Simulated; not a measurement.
# LuBe6: from a guess to a relaxed structure, part 3 of 3

Aim: relax a trial structure of LuBe6 and see where it ends.

DFT PBE, scalar-relativistic, plane waves, PAW.

## 4. Final relaxation

The end of the coarse run is made exact in the group found at a tolerance of 0.06 Å and reduced to its primitive cell.

The input, input.yaml:

```yaml
crystal:
  lattice:
    - [4.6904195582, 0.0, 0.0]
    - [0.0, 4.6904195582, 0.0]
    - [0.0, 0.0, 4.6904195582]
  atoms:
    - { symbol: Lu, position: [0.5, 0.5, 0.5] }
    - { symbol: Be, position: [0.0, 0.0, 0.3044078032] }
    - { symbol: Be, position: [0.0, 0.0, 0.6955921968] }
    - { symbol: Be, position: [0.3044078032, 0.0, 0.0] }
    - { symbol: Be, position: [0.6955921968, 0.0, 0.0] }
    - { symbol: Be, position: [0.0, 0.3044078032, 0.0] }
    - { symbol: Be, position: [0.0, 0.6955921968, 0.0] }
basis:
  ecutwfc: 420
kpoints:
  mp_grid: { grid: [8, 8, 8] }
hamiltonian:
  xc: pbe
scf:
  occupations: { method: gaussian, width: 0.1 }
output:
  forces: true
  stress: true
  eigenvalues: true
relax:
  adjacent_minimum: "off"
  f_tol: 0.01
  max_steps: 80
  cell: { stress_tol: 0.05 }
```

Started as:

```sh
$ dft run input.yaml --threads 1 --pin off --max-ram 2048MiB --backend cpu --events-out ev --progress --plain --runs-dir out
```

Standard output:

```text
Warning: RAYON_NUM_THREADS=1 ignored (pool sized by the plan → 1); use --threads N
Engine: dft, aarch64-unknown-linux-gnu
Pseudopotentials: kind: paw
Pseudopotential: Lu, paw, valence charge 25, recommended cutoff 420 eV (normal), Lu.paw
Pseudopotential: Be, paw, valence charge 2, recommended cutoff 420 eV (normal), Be.paw
Functional definition: PBE
  parameter kappa = 0.804
  parameter beta = 0.06672455060314922
  exchange = pbe_x(kappa = kappa, mu = beta*pi^2/3)
  correlation = pbe_c(beta = beta)
Crystal: 7 atoms, lattice volume = 103.189 Å³
Basis set: ecut = 420 eV, 2007 PW (Γ), exchange–correlation on 64×64×64 points (8 copies of the dense FFT grid, shifted against one another)
Bands: 26, of which v1, the nominal top of the filled ones, is band 19 counted from 1 (18 counted from 0)
Symmetry: 48 space group operations
Space group: Pm-3m (ITA 221), of the structure as read, at distance tolerance 4.7e-5 Å
k-points: 35 of 512
Non-local potential: Lu, projectors of the file, l = 0: 3, l = 1: 2, l = 2: 2, l = 3: 3
Non-local potential: Be, projectors of the file, l = 0: 2, l = 1: 2, l = 2: 1
PAW form: soft (Blöchl's): semilocal exchange-correlation on the pseudo side does not see the compensation charge
PAW one-centre angular grid: Lu, 590 points (default); XC on 64 Gauss nodes
PAW one-centre angular grid: Be, 110 points (default); XC on 64 Gauss nodes
Initial density: superposition of atomic densities (neutral atoms: chi_scale 0, normalization atom), corrected by the library's trained network
Initial wavefunctions: pseudopotential atomic-orbital guess
Functional: x = pbe(κ = 0.804, μ = 0.2195149727645171), c = pbe(β = 0.06672455060314922)
SCF iter   1: F=—  HF=-15283.036262 eV  |F-HF|=—  |Δ(HF+E_count)|=         —  Δρ=6.44e-3  dr2=9.69e-2  ethr=1.77e-3  ⟨swp⟩=8.1  Hψ=5483  notcnv=0
preconditioner: auto → Kerker (q_TF=auto, 2.300 Å⁻¹)  [metal: Δε(μ)=0.016 eV  Ē_g=6.950 eV  σ=0.100 eV  W_gap=0.09  n_scr=18 (ndim 8)  ℏωp=19.7 eV  f_vac=0.000  D(μ)=3.08/eV (n_scr^D=26)]
SCF iter   2: F=—  HF=-15283.022223 eV  |F-HF|=—  |Δ(HF+E_count)|=   1.40e-2  Δρ=3.85e-3  dr2=3.18e-2  ethr=2.62e-4  ⟨swp⟩=1.5  Hψ=1215  notcnv=0
SCF iter   3: F=—  HF=-15283.015077 eV  |F-HF|=—  |Δ(HF+E_count)|=   7.15e-3  Δρ=6.03e-4  dr2=2.41e-4  ethr=8.61e-5  ⟨swp⟩=2.0  Hψ=1330  notcnv=0  defer=2
SCF iter   4: F=—  HF=-15283.014481 eV  |F-HF|=—  |Δ(HF+E_count)|=   5.96e-4  Δρ=2.83e-4  dr2=1.16e-4  ethr=6.51e-7  ⟨swp⟩=3.0  Hψ=1806  notcnv=0  defer=2
SCF iter   5: F=—  HF=-15283.014437 eV  |F-HF|=—  |Δ(HF+E_count)|=   4.39e-5  Δρ=9.88e-5  dr2=1.32e-5  ethr=3.14e-7  ⟨swp⟩=2.1  Hψ=1337  notcnv=0  defer=2
SCF iter   6: F=—  HF=-15283.014730 eV  |F-HF|=—  |Δ(HF+E_count)|=   2.93e-4  Δρ=2.83e-5  dr2=6.88e-7  ethr=3.57e-8  ⟨swp⟩=2.0  Hψ=1449  notcnv=0  defer=1
SCF iter   7: F=—  HF=-15283.014730 eV  |F-HF|=—  |Δ(HF+E_count)|=   4.32e-7  Δρ=6.42e-6  dr2=5.82e-8  ethr=2.70e-10  ⟨swp⟩=11.3  Hψ=5884  notcnv=0
SCF iter   8: F=-15283.014730 eV  HF=-15283.014730 eV  |F-HF|=7.44e-9  |Δ(HF+E_count)|=   5.08e-8  Δρ=1.59e-6  dr2=2.59e-9  ethr=1.57e-10  ⟨swp⟩=5.3  Hψ=3449  notcnv=0
SCF 1 converged in 8 iterations: F = -15283.014730 eV  dr2 = 2.59e-9
relax step   1: F+E_penalty+E_count = -15283.01473001 eV  Δ(F+E_penalty+E_count) = +0.000e0 eV  max|allowed force component| = 1.082e-1 eV/Å  Δτ_max = 0.0000 Å  P = +0.276 GPa  Ω = 103.189 Å³  (8 SCF iters, dr2 threshold 1.00e-7 eV, accepted)
Crystal: 7 atoms, lattice volume = 103.550 Å³
Initial density: handed on by an earlier stage of this run
Initial wavefunctions: those handed on with the density
iter 1 solved again at ethr=7.91e-7 eV; its pass at ethr=3.10e-3 eV (dr2=2.93e-4 eV) is discarded
SCF iter   1: F=—  HF=-15283.015776 eV  |F-HF|=—  |Δ(HF+E_count)|=         —  Δρ=4.22e-4  dr2=3.09e-4  ethr=7.91e-7  ⟨swp⟩=2.0  Hψ=4962  notcnv=0
preconditioner: auto → Kerker (q_TF=auto, 2.298 Å⁻¹)  [metal: Δε(μ)=0.021 eV  Ē_g=6.947 eV  σ=0.100 eV  W_gap=0.12  n_scr=18 (ndim 8)  ℏωp=19.7 eV  f_vac=0.000  D(μ)=3.54/eV (n_scr^D=26)]
SCF iter   2: F=—  HF=-15283.015997 eV  |F-HF|=—  |Δ(HF+E_count)|=   2.21e-4  Δρ=2.29e-4  dr2=9.41e-5  ethr=7.91e-7  ⟨swp⟩=1.0  Hψ=910  notcnv=0
SCF iter   3: F=—  HF=-15283.015986 eV  |F-HF|=—  |Δ(HF+E_count)|=   1.17e-5  Δρ=8.21e-5  dr2=5.80e-6  ethr=2.54e-7  ⟨swp⟩=2.2  Hψ=1485  notcnv=0
SCF iter   4: F=—  HF=-15283.015970 eV  |F-HF|=—  |Δ(HF+E_count)|=   1.59e-5  Δρ=2.36e-5  dr2=6.38e-7  ethr=1.89e-9  ⟨swp⟩=6.7  Hψ=6207  notcnv=0
SCF iter   5: F=-15283.015969 eV  HF=-15283.015970 eV  |F-HF|=5.29e-7  |Δ(HF+E_count)|=   1.02e-7  Δρ=1.20e-5  dr2=1.50e-7  ethr=1.72e-9  ⟨swp⟩=6.8  Hψ=4455  notcnv=0
SCF 2 converged in 5 iterations: F = -15283.015969 eV  dr2 = 1.50e-7
relax step   2: F+E_penalty+E_count = -15283.01596925 eV  Δ(F+E_penalty+E_count) = -1.239e-3 eV  max|allowed force component| = 3.213e-2 eV/Å  Δτ_max = 0.0021 Å  P = +0.110 GPa  Ω = 103.550 Å³  energy of the carried Pulay correction = -6.622e-5 eV  (5 SCF iters, dr2 threshold 7.00e-7 eV, accepted)
Crystal: 7 atoms, lattice volume = 103.765 Å³
iter 1 solved again at ethr=2.09e-7 eV; its pass at ethr=3.10e-3 eV (dr2=7.73e-5 eV) is discarded
SCF iter   1: F=—  HF=-15283.015835 eV  |F-HF|=—  |Δ(HF+E_count)|=         —  Δρ=1.99e-4  dr2=8.02e-5  ethr=2.09e-7  ⟨swp⟩=2.0  Hψ=4981  notcnv=0
preconditioner: auto → Kerker (q_TF=auto, 2.297 Å⁻¹)  [metal: Δε(μ)=0.024 eV  Ē_g=6.942 eV  σ=0.100 eV  W_gap=0.13  n_scr=18 (ndim 8)  ℏωp=19.6 eV  f_vac=0.000  D(μ)=3.56/eV (n_scr^D=26)]
SCF iter   2: F=—  HF=-15283.016102 eV  |F-HF|=—  |Δ(HF+E_count)|=   2.67e-4  Δρ=1.12e-4  dr2=2.63e-5  ethr=2.09e-7  ⟨swp⟩=1.0  Hψ=910  notcnv=0
SCF iter   3: F=—  HF=-15283.016096 eV  |F-HF|=—  |Δ(HF+E_count)|=   5.49e-6  Δρ=1.48e-5  dr2=2.72e-7  ethr=7.11e-8  ⟨swp⟩=2.0  Hψ=1131  notcnv=0
SCF iter   4: F=—  HF=-15283.016097 eV  |F-HF|=—  |Δ(HF+E_count)|=   3.21e-7  Δρ=1.80e-5  dr2=2.79e-7  ethr=1.74e-10  ⟨swp⟩=8.7  Hψ=5745  notcnv=0
SCF iter   5: F=-15283.016096 eV  HF=-15283.016096 eV  |F-HF|=9.46e-11  |Δ(HF+E_count)|=   3.86e-7  Δρ=4.31e-6  dr2=2.71e-8  ethr=1.74e-10  ⟨swp⟩=4.2  Hψ=4562  notcnv=0
SCF 3 converged in 5 iterations: F = -15283.016096 eV  dr2 = 2.71e-8
relax step   3: F+E_penalty+E_count = -15283.01609640 eV  Δ(F+E_penalty+E_count) = -1.271e-4 eV  max|allowed force component| = 9.823e-4 eV/Å  Δτ_max = 0.0009 Å  P = +0.008 GPa  Ω = 103.765 Å³  energy of the carried Pulay correction = -1.056e-4 eV  (5 SCF iters, dr2 threshold 6.45e-8 eV, accepted)
Initial wavefunctions: pseudopotential atomic-orbital guess (no wavefunctions were taken with the density)
iter 1 solved again at ethr=4.13e-7 eV; its pass at ethr=3.10e-3 eV (dr2=1.53e-4 eV) is discarded
SCF iter   1: F=—  HF=-15283.015909 eV  |F-HF|=—  |Δ(HF+E_count)|=         —  Δρ=3.10e-5  dr2=4.62e-8  ethr=4.13e-7  ⟨swp⟩=3.1  Hψ=8126  notcnv=0
eigensolver tolerance schedule: the retry pair's looser diagonalisation over-reported the residual by 3305.93 of it (diagonalisation noise at 0.79 of the residual, at the tolerance the schedule requests for it); recorded, not acted on — ethr = c·dr2/N_el stays at c = 1.0e-1
preconditioner: auto → Kerker (q_TF=auto, 2.297 Å⁻¹)  [metal: Δε(μ)=0.026 eV  Ē_g=6.941 eV  σ=0.100 eV  W_gap=0.15  n_scr=18 (ndim 8)  ℏωp=19.6 eV  f_vac=0.000  D(μ)=3.59/eV (n_scr^D=26)]
SCF iter   2: F=—  HF=-15283.016197 eV  |F-HF|=—  |Δ(HF+E_count)|=   2.88e-4  Δρ=1.64e-5  dr2=3.61e-8  ethr=1.25e-10  ⟨swp⟩=3.3  Hψ=2245  notcnv=0
SCF iter   3: F=—  HF=-15283.016199 eV  |F-HF|=—  |Δ(HF+E_count)|=   1.49e-6  Δρ=7.08e-6  dr2=8.37e-9  ethr=9.75e-11  ⟨swp⟩=2.0  Hψ=1175  notcnv=0
SCF iter   4: F=—  HF=-15283.016199 eV  |F-HF|=—  |Δ(HF+E_count)|=   3.31e-7  Δρ=1.81e-6  dr2=1.63e-9  ethr=2.26e-11  ⟨swp⟩=2.0  Hψ=1555  notcnv=0
SCF iter   5: F=—  HF=-15283.016199 eV  |F-HF|=—  |Δ(HF+E_count)|=   4.94e-9  Δρ=6.77e-7  dr2=3.29e-10  ethr=4.40e-12  ⟨swp⟩=3.4  Hψ=1786  notcnv=0
SCF iter   6: F=—  HF=-15283.016199 eV  |F-HF|=—  |Δ(HF+E_count)|=   1.55e-9  Δρ=3.21e-7  dr2=7.23e-11  ethr=1.00e-12  ⟨swp⟩=2.0  Hψ=1549  notcnv=0
SCF iter   7: F=-15283.016199 eV  HF=-15283.016199 eV  |F-HF|=1.27e-11  |Δ(HF+E_count)|=  3.67e-10  Δρ=6.17e-8  dr2=1.85e-12  ethr=1.00e-12  ⟨swp⟩=5.7  Hψ=3959  notcnv=0
SCF 4 converged in 7 iterations: F = -15283.016199 eV  dr2 = 1.85e-12
relax step   4: F+E_penalty+E_count = -15283.01619917 eV  Δ(F+E_penalty+E_count) = -1.028e-4 eV  max|allowed force component| = 1.024e-3 eV/Å  Δτ_max = 0.0000 Å  P = +0.010 GPa  Ω = 103.765 Å³  stress off target by 9.54e-3 GPa  SCF on the basis re-selected at this cell (its energy is not comparable with the rows above)  (7 SCF iters)
basis re-selected at this cell: Δ(F+E_penalty+E_count) = -1.028e-4 eV, ΔP = +0.001 GPa vs the last step (what re-selecting the basis moved, of the pressure what is left beyond the Pulay correction that the steps carried, after the strain that the cell walked since its last selection, with what the two solves' SCF thresholds leave and, on support functions, any second-order correction that the steps lacked; it is no measure of the basis error at this ecutwfc). This SCF's stress stands 9.54e-3 GPa from its target on what of the cell is left free (relax.cell.stress_tol is 5.00e-2 GPa) and its largest allowed force component is 1.02e-3 eV/Å (relax.f_tol is 1.00e-2 eV/Å): within both
SCF converged after 7 iterations
Free energy (F): -15283.016199 eV
Harris-Foulkes:  -15283.016199 eV  (|F-HF|=1.27e-11)
Internal energy: -15282.998269 eV  (E = F + TS)
E sigma→0 (E₀):  -15283.007234 eV
Entropy (-TS):   -0.017930 eV (-2.561 meV/atom)
Fermi energy:    6.258300 eV
--- Per-component energies (eV) ---
  E_band       = -181.221116
  E_kinetic    = 525.522886
  E_local      = -8536.297607  (includes V_loc(G=0)·N_el)
  E_nonlocal   = 608.689087
  E_hartree    = 3622.106437
  E_xc         = -328.201187
  E_vxc        = -371.497426  (∫ρ·V_xc dr)
  E_paw        = -7730.589032  (= ΣΔE_a)
  E_vpaw       = 348.149040  (= ΣTr[D̂ρ^β])
  E_aug_tail   = 0.000033  (compensation charges beyond the density's cutoff)
  E_ewald      = -3444.228887
  E_smearing   = -0.017930  (= −TS)
  E_closure    = 0.000000  (closes the sum)
  Σ components = -15283.016199   (vs F -15283.016199, Δ=0.00e0)
--- Forces (eV/Å), atoms counted from 1 ---
  atom   1  Lu    -0.00000000    -0.00000000     0.00000000
  atom   2  Be    -0.00000000     0.00000000     0.00102385
  atom   3  Be     0.00000000    -0.00000000    -0.00102385
  atom   4  Be     0.00102385    -0.00000000     0.00000000
  atom   5  Be    -0.00102385     0.00000000    -0.00000000
  atom   6  Be    -0.00000000     0.00102385     0.00000000
  atom   7  Be     0.00000000    -0.00102385    -0.00000000
  max |Σ_I F_I| component: 4.10e-17 eV/Å
--- Stress (GPa, compression-positive) ---
        0.009535       0.000000      -0.000000
        0.000000       0.009535      -0.000000
        0.000000      -0.000000       0.009535
  P = ⅓ Tr σ = 0.0095 GPa (0.095 kbar)
--- Band table (eV; the first three rows and the last of 35) ---
  k-point 0: bands = ["-51.0330", "-21.5893", "-21.5893", "-21.5893", "-2.0387", "0.2689", "0.2689", "0.2689", "0.2722", "0.2722", "0.2722", "0.2800", "2.3970", "3.5436", "3.5436", "3.5436", "4.3176", "4.3176", "7.5839", "7.5839", "7.5839", "9.2119", "9.2119", "10.0982", "10.0982", "10.0982"]
  k-point 1: bands = ["-51.0330", "-21.5903", "-21.5892", "-21.5892", "-1.9776", "0.2684", "0.2694", "0.2694", "0.2717", "0.2726", "0.2726", "0.2798", "2.1042", "3.3235", "3.5854", "3.5854", "4.3933", "4.9543", "7.2862", "7.2862", "7.6648", "8.5023", "9.2837", "9.9817", "10.2927", "10.2927"]
  k-point 2: bands = ["-51.0330", "-21.5927", "-21.5890", "-21.5890", "-1.8106", "0.2677", "0.2702", "0.2702", "0.2704", "0.2737", "0.2737", "0.2792", "1.4650", "3.3036", "3.6974", "3.6974", "4.6113", "5.9290", "6.7393", "6.7393", "7.5802", "7.9037", "9.4526", "9.6179", "9.9108", "9.9108"]
  k-point 34: bands = ["-51.0328", "-21.5948", "-21.5948", "-21.5948", "-0.9660", "0.2711", "0.2711", "0.2711", "0.2759", "0.2759", "0.2759", "0.2891", "2.1500", "2.1500", "2.1500", "4.0804", "4.0804", "4.0804", "7.1083", "8.0106", "8.0106", "8.0106", "9.7120", "9.7120", "10.3400", "10.3400"]
--- Relaxed structure (3 steps of the walk, 3 accepted, 1 SCFs on fresh bases) ---
  F+E_penalty+E_count = -15283.01619917 eV   max|allowed force component| = 1.024e-3 eV/Å   (the final SCF, on the basis selected at the relaxed cell)
  cell:  # Å, volume = 103.7654 Å³
    - [4.699131151622001, -7.5432256155166735e-34, 4.012354050806741e-35]
    - [-9.469155559903908e-34, 4.699131151622001, -8.024708101613482e-36]
    - [4.012354050806741e-35, -8.024708101613482e-36, 4.699131151622001]
  atoms:
    - { symbol: Lu, position: [0.5, 0.5, 0.5] }
    - { symbol: Be, position: [1.3208713866119599e-20, -9.90653539958965e-21, 0.30376711219740493] }
    - { symbol: Be, position: [1.3208713866119581e-20, -9.90653539958963e-21, 0.696232887802595] }
    - { symbol: Be, position: [0.30376711219740493, -9.906535399589631e-21, -3.971667445376435e-37] }
    - { symbol: Be, position: [0.696232887802595, -9.906535399589622e-21, -2.1080388748536466e-36] }
    - { symbol: Be, position: [1.3208713866119524e-20, 0.30376711219740493, 6.721283369098587e-37] }
    - { symbol: Be, position: [1.3208713866119591e-20, 0.696232887802595, 4.582693206203584e-37] }
```

Wall time 31 s (1 thread of Arm Neoverse V1, shared host); peak memory 0.4 GiB.

The steps of the relaxation:

| step | E - E(step 1) (eV/cell) | largest force component (eV/Å) | pressure (GPa) | volume (Å³) |
| --- | --- | --- | --- | --- |
| 1 | 0.0000 | 0.1082 | 0.28 | 103.19 |
| 2 | -0.0012 | 0.0321 | 0.11 | 103.55 |
| 3 | -0.0014 | 0.0010 | 0.01 | 103.77 |
| 4 | -0.0015 | 0.0010 | 0.01 | 103.77 |

Step 1 is the start. Step 4 repeats the geometry before it on a plane-wave basis chosen anew for that cell, so its energy need not be comparable with the rows above.

|  | before | after | change |
| --- | --- | --- | --- |
| a (Å) | 4.690 | 4.699 | +0.2 % |
| b (Å) | 4.690 | 4.699 | +0.2 % |
| c (Å) | 4.690 | 4.699 | +0.2 % |
| volume (Å³/atom) | 14.74 | 14.82 | +0.6 % |
| shortest distance (Å) | 1.835 | 1.844 | +0.5 % |
| space group (0.01 Å) | Pm-3m | Pm-3m | same |

The run keeps the 48 symmetry operations of the start, so it could not have lowered the symmetry.

## 5. Changed: ecutwfc left out

input.yaml: that of step 4 with these lines changed.

```diff
@@ -13,4 +13,2 @@
     - { symbol: Be, position: [0.0, 0.6955921968, 0.0] }
-basis:
-  ecutwfc: 420
 kpoints:
@@ -23,4 +21,4 @@
   forces: true
+  eigenvalues: true
   stress: true
-  eigenvalues: true
 relax:
```

Started as:

```sh
$ dft run input.yaml --threads 1 --pin off --max-ram 2048MiB --backend cpu --events-out ev --progress --plain --runs-dir out
```

Standard output, cut to the lines that bear on the results:

```text
Warning: RAYON_NUM_THREADS=1 ignored (pool sized by the plan → 1); use --threads N
[...]
Pseudopotentials: kind: paw
Pseudopotential: Lu, paw, valence charge 25, recommended cutoff 420 eV (normal), Lu.paw
Pseudopotential: Be, paw, valence charge 2, recommended cutoff 420 eV (normal), Be.paw
Functional definition: PBE
[...]
Crystal: 7 atoms, lattice volume = 103.189 Å³
[...]
    - { symbol: Be, position: [1.3208713866119581e-20, -9.90653539958963e-21, 0.696232887802595] }
    - { symbol: Be, position: [0.30376711219740493, -9.906535399589631e-21, -3.971667445376435e-37] }
    - { symbol: Be, position: [0.696232887802595, -9.906535399589622e-21, -2.1080388748536466e-36] }
    - { symbol: Be, position: [1.3208713866119524e-20, 0.30376711219740493, 6.721283369098587e-37] }
    - { symbol: Be, position: [1.3208713866119591e-20, 0.696232887802595, 4.582693206203584e-37] }
```

It took 32 s on 1 thread of Arm Neoverse V1, shared host; peak memory 0.4 GiB.

```
    run     ending  energy change  pressure (GPa)  gap (eV)  force (eV/Å)  cycles  time
 step 4  converged              0             0.0      0.00          0.00       -  31 s
variant  converged   0.0 meV/atom             0.0      0.00          0.00       -  32 s
```

The changed keys (ecutwfc) make no visible difference here (energy 0.0 meV/atom).

## 6. Results

The summary covers parts 1 to 3. Changes of volume or cell count from the first structure of part 1.

| quantity | value |
| --- | --- |
| symmetry at the end (tolerance 0.05 Å) | space group Pm-3m (No. 221) |
| conventional cell | a = 4.699 Å, b = 4.699 Å, c = 4.699 Å, α = 90.00°, β = 90.00°, γ = 90.00° |
| volume | 14.82 Å³/atom |
| energy over the elements | +0.86 eV/atom |
| gap on the mesh | none (metal) |

The space group Pm-3m (No. 221) is kept, and the volume per atom grows by 53.1 % from the first guess. With a positive formation energy it can't be a ground state. No finished test with a distortion of lower symmetry is shown, so the end may be a saddle point. Spin-orbit coupling is left out for Lu.
